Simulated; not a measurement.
# Li2Si: the cost of one run

Method: DFT PBE, scalar-relativistic, plane waves, PAW.

### Step 1. The starting structure

Symmetry: P3_221, No. 154, trigonal system. The conventional cell has a = 5.613 Å, b = 5.613 Å, c = 6.175 Å, α = 90.00°, β = 90.00°, γ = 120.00°. Li (site symmetry 1) is surrounded by 1 Si at 1.49 Å. Si (site symmetry 2) is surrounded by 2 Li at 1.49 Å.

Coordinates:

```xyz
9
Lattice="5.6131 0.0000 0.0000 -2.8066 4.8611 0.0000 0.0000 0.0000 6.1747" Properties=species:S:1:pos:R:3 pbc="T T T"
Li    1.5938    1.2926    0.7385
Li    3.6968    0.7340    4.8550
Li    3.1290    2.8345    2.7967
Li    0.3225    2.0266    5.4362
Li   -1.2127    3.5685    1.3197
Li    0.8902    4.1271    3.3780
Si    2.6309    0.0000    4.1165
Si   -1.3154    2.2784    2.0582
Si    1.4911    2.5827    0.0000
```

This is candidate A: quartz type (P3_221, No. 154).

(A quick probe on a coarse mesh, which set the mesh and smearing, is not shown.)

### Step 3. Coarse relaxation (candidate A)

Input file input.yaml:

```yaml
crystal:
  lattice:
    - [5.6131102856, 0.0, 0.0]
    - [-2.8065551427, 4.8610961015, 0.0]
    - [0.0, 0.0, 6.174746679]
  atoms:
    - { symbol: Li, position: [0.4169, 0.2659, 0.1196] }
    - { symbol: Li, position: [0.7341, 0.151, 0.7862666667] }
    - { symbol: Li, position: [0.849, 0.5831, 0.4529333333] }
    - { symbol: Li, position: [0.2659, 0.4169, 0.8804] }
    - { symbol: Li, position: [0.151, 0.7341, 0.2137333333] }
    - { symbol: Li, position: [0.5831, 0.849, 0.5470666667] }
    - { symbol: Si, position: [0.4687, 0.0, 0.6666666667] }
    - { symbol: Si, position: [0.0, 0.4687, 0.3333333333] }
    - { symbol: Si, position: [0.5313, 0.5313, 0.0] }
basis:
  ecutwfc: 420
kpoints:
  mp_grid: { grid: [6, 6, 4] }
hamiltonian:
  xc: pbe
scf:
  occupations: { method: gaussian, width: 0.1 }
  lower_state_search: "off"
output:
  forces: true
  stress: true
  eigenvalues: true
relax:
  adjacent_minimum: "off"
  f_tol: 0.04
  max_steps: 70
  cell: { stress_tol: 0.4 }
```

On the command line:

```
dft run input.yaml --threads 1 --pin off --max-ram 2560MiB --backend cpu --events-out ev --progress --plain --runs-dir out
```

Q: Estimate wall time and peak memory on 1 thread of Intel Xeon 6975P-C (Granite Rapids), shared host.

About 53 s, with a peak of 0.44 GiB.
